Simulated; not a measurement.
# Pt3Se: one candidate structure, part 2 of 2

Aim: relax Pt3Se from this start, Li3N type (P6/mmm, No. 191), and see where it ends.

DFT PBE, scalar-relativistic, plane waves, PAW. Earlier steps stand in the parts before.

## 4. The relaxation

The input, input.yaml:

```yaml
crystal:
  lattice:
    - [4.6125301243, 0.0, 0.0]
    - [-2.3062650622, 3.9945682634, 0.0]
    - [0.0, 0.0, 4.6734988671]
  atoms:
    - { symbol: Pt, position: [0.0, 0.0, 0.5] }
    - { symbol: Pt, position: [0.3333333333, 0.6666666667, 0.0] }
    - { symbol: Pt, position: [0.6666666667, 0.3333333333, 0.0] }
    - { symbol: Se, position: [0.0, 0.0, 0.0] }
basis:
  ecutwfc: 420
kpoints:
  mp_grid: { grid: [12, 12, 10] }
hamiltonian:
  xc: pbe
scf:
  occupations: { method: gaussian, width: 0.1 }
output:
  forces: true
  stress: true
  eigenvalues: true
relax:
  adjacent_minimum: "off"
  f_tol: 0.01
  max_steps: 80
  cell: { stress_tol: 0.05 }
```

The run is started by

```
dft run input.yaml --threads 1 --pin off --max-ram 2560MiB --backend cpu --events-out ev --progress --plain --runs-dir out
```

The log of the run (excerpt; [...] marks lines left out):

```text
Warning: RAYON_NUM_THREADS=1 ignored (pool sized by the plan → 1); use --threads N
[...]
Pseudopotentials: kind: paw
Pseudopotential: Pt, paw, valence charge 18, recommended cutoff 420 eV (normal), Pt.paw
Pseudopotential: Se, paw, valence charge 16, recommended cutoff 420 eV (normal), Se.paw
Functional definition: PBE
[...]
Crystal: 4 atoms, lattice volume = 86.110 Å³
Basis set: ecut = 420 eV, 1677 PW (Γ), exchange–correlation on 64×64×64 points (8 copies of the dense FFT grid, shifted against one another)
Bands: 42, of which v1, the nominal top of the filled ones, is band 35 counted from 1 (34 counted from 0)
Symmetry: 24 space group operations
Space group: P6/mmm (ITA 191), of the structure as read, at distance tolerance 4.4e-5 Å
k-points: 114 of 1440
[...]
SCF iter   1: F=—  HF=-43035.023501 eV  |F-HF|=—  |Δ(HF+E_count)|=         —  Δρ=6.77e-3  dr2=3.61e-2  ethr=1.77e-3  ⟨swp⟩=6.1  Hψ=17924  notcnv=0  defer=9
[...]
--- Stress (GPa, compression-positive) ---
       -0.012157       0.000000       0.000000
        0.000000      -0.012157       0.000000
        0.000000       0.000000      -0.014830
  P = ⅓ Tr σ = -0.0130 GPa (-0.130 kbar)
--- Band table (eV; the first three rows and the last of 114) ---
[...]
--- Relaxed structure (3 steps of the walk, 3 accepted, 1 SCFs on fresh bases) ---
  F+E_penalty+E_count = -43035.01825664 eV   max|allowed force component| = 5.551e-17 eV/Å   (the final SCF, on the basis selected at the relaxed cell)
  cell:  # Å, volume = 86.1387 Å³
    - [4.61089856436569, 2.885726217943234e-11, -5.364526132992287e-34]
    - [-2.305449282207836, 3.9931552909994563, 3.593551113140792e-35]
    - [-5.435434811102435e-34, -2.7177174055512177e-34, 4.678391816125045]
  atoms:
    - { symbol: Pt, position: [1.2032661754604058e-35, 1.883348424385719e-36, 0.5] }
    - { symbol: Pt, position: [0.33333333333333326, 0.6666666666666667, -5.345529420184391e-51] }
    - { symbol: Pt, position: [0.6666666666666667, 0.3333333333333333, 0.0] }
    - { symbol: Se, position: [7.181028628717153e-36, 8.788959313686908e-37, 0.0] }
```

Wall time 35 s (1 thread of Intel Xeon 6975P-C (Granite Rapids), shared host); peak memory 0.62 GiB.

The steps of the relaxation:

| step | E - E(step 1) (eV/cell) | largest force component (eV/Å) | pressure (GPa) | volume (Å³) |
| --- | --- | --- | --- | --- |
| 1 | 0.0000 | 0.0000 | 0.01 | 86.11 |
| 2 | -0.0001 | 0.0000 | 0.04 | 86.10 |
| 3 | -0.0001 | 0.0000 | -0.01 | 86.14 |
| 4 | -0.0001 | 0.0000 | -0.01 | 86.14 |

Step 1 is the start. Step 4 repeats the geometry before it on a plane-wave basis chosen anew for that cell, so its energy need not be comparable with the rows above.

|  | before | after | change |
| --- | --- | --- | --- |
| a (Å) | 4.613 | 4.611 | 0.0 % |
| b (Å) | 4.613 | 4.611 | 0.0 % |
| c (Å) | 4.673 | 4.678 | +0.1 % |
| volume (Å³/atom) | 21.53 | 21.53 | 0.0 % |
| shortest distance (Å) | 2.337 | 2.339 | +0.1 % |
| space group (0.01 Å) | P6/mmm | P6/mmm | same |

Forces and stress were held to the start's 24 operations: a distortion of lower symmetry was not tested.

## 5. Changing settings: mixing.algorithm msr1, mixing.beta 0.2, mixing.ndim 16

The input, input.yaml:

```yaml
crystal:
  lattice:
    - [4.6108985644, 0.0, 0.0]
    - [-2.3054492822, 3.993155291, 0.0]
    - [0.0, 0.0, 4.6783918161]
  atoms:
    - { symbol: Pt, position: [0.0, 0.0, 0.5] }
    - { symbol: Pt, position: [0.3333333333, 0.6666666667, 0.0] }
    - { symbol: Pt, position: [0.6666666667, 0.3333333333, 0.0] }
    - { symbol: Se, position: [0.0, 0.0, 0.0] }
basis:
  ecutwfc: 420
kpoints:
  mp_grid: { grid: [12, 12, 10] }
hamiltonian:
  xc: pbe
scf:
  occupations: { method: gaussian, width: 0.1 }
  mixing: { algorithm: msr1, beta: 0.2, ndim: 16 }
output:
  forces: true
  eigenvalues: true
  stress: true
```

The run is started by

```
dft run input.yaml --threads 1 --pin off --max-ram 2560MiB --backend cpu --events-out ev --progress --plain --runs-dir out
```

The log of the run (excerpt; [...] marks lines left out):

```text
Warning: RAYON_NUM_THREADS=1 ignored (pool sized by the plan → 1); use --threads N
[...]
[... 4 set-up lines as earlier in the session ...]
[...]
Crystal: 4 atoms, lattice volume = 86.139 Å³
Basis set: ecut = 420 eV, 1677 PW (Γ), exchange–correlation on 64×64×64 points (8 copies of the dense FFT grid, shifted against one another)
Bands: 42, of which v1, the nominal top of the filled ones, is band 35 counted from 1 (34 counted from 0)
[... 2 set-up lines as earlier in the session ...]
k-points: 114 of 1440
[...]
SCF iter   1: F=—  HF=-43035.023696 eV  |F-HF|=—  |Δ(HF+E_count)|=         —  Δρ=6.80e-3  dr2=3.66e-2  ethr=1.77e-3  ⟨swp⟩=6.1  Hψ=17901  notcnv=0  defer=10
[...]
SCF iter   8: F=-43035.018257 eV  HF=-43035.018257 eV  |F-HF|=2.60e-9  |Δ(HF+E_count)|=   5.32e-8  Δρ=2.57e-6  dr2=4.19e-9  ethr=1.43e-10  ⟨swp⟩=8.5  Hψ=17748  notcnv=0
[...]
SCF converged after 8 iterations
Free energy (F): -43035.018257 eV
[...]
E sigma→0 (E₀):  -43035.003584 eV
Entropy (-TS):   -0.029346 eV (-7.337 meV/atom)
Fermi energy:    13.261177 eV
[...]
--- Forces (eV/Å), atoms counted from 1 ---
  atom   1  Pt     0.00000000     0.00000000     0.00000000
  atom   2  Pt    -0.00000000    -0.00000000     0.00000000
  atom   3  Pt     0.00000000     0.00000000     0.00000000
  atom   4  Se     0.00000000    -0.00000000     0.00000000
[...]
--- Stress (GPa, compression-positive) ---
       -0.012110       0.000000      -0.000000
        0.000000      -0.012110      -0.000000
        0.000000      -0.000000      -0.014811
  P = ⅓ Tr σ = -0.0130 GPa (-0.130 kbar)
--- Band table (eV; the first three rows and the last of 114) ---
[...]
```

Wall time 8.5 s (1 thread of Intel Xeon 6975P-C (Granite Rapids), shared host); peak memory 0.58 GiB.

| run | ending | energy change | pressure (GPa) | gap (eV) | force (eV/Å) | cycles | time |
| --- | --- | --- | --- | --- | --- | --- | --- |
| step 4 | converged | 0 | 0.0 | 0.00 | 0.00 | - | 35 s |
| variant | converged | 0.0 meV/atom | 0.0 | 0.00 | 0.00 | 8 | 8.5 s |

With the changed mixing the energy agrees within 0.5 meV/atom.

## 6. Results

What follows sums up all 2 parts. Changes of volume or cell count from the first structure of part 1.

Formation energies count from the elements, computed with the same settings in runs not shown here.

```
                          quantity                                                                       value
                              cell  a = 4.611 Å, b = 4.611 Å, c = 4.678 Å, α = 90.00°, β = 90.00°, γ = 120.00°
                       space group                                                            P6/mmm (No. 191)
                            volume                                                               21.53 Å³/atom
                   gap on the mesh                                                                none (metal)
formation energy from the elements                                                              +0.782 eV/atom
```

The space group stayed P6/mmm, and from the first guess the volume went from 18.78 to 21.53 Å³/atom. The formation energy of +0.78 eV/atom is positive, so the elements lie lower than this structure; another structure of the compound can lie lower. Spin-orbit coupling is left out for Pt.
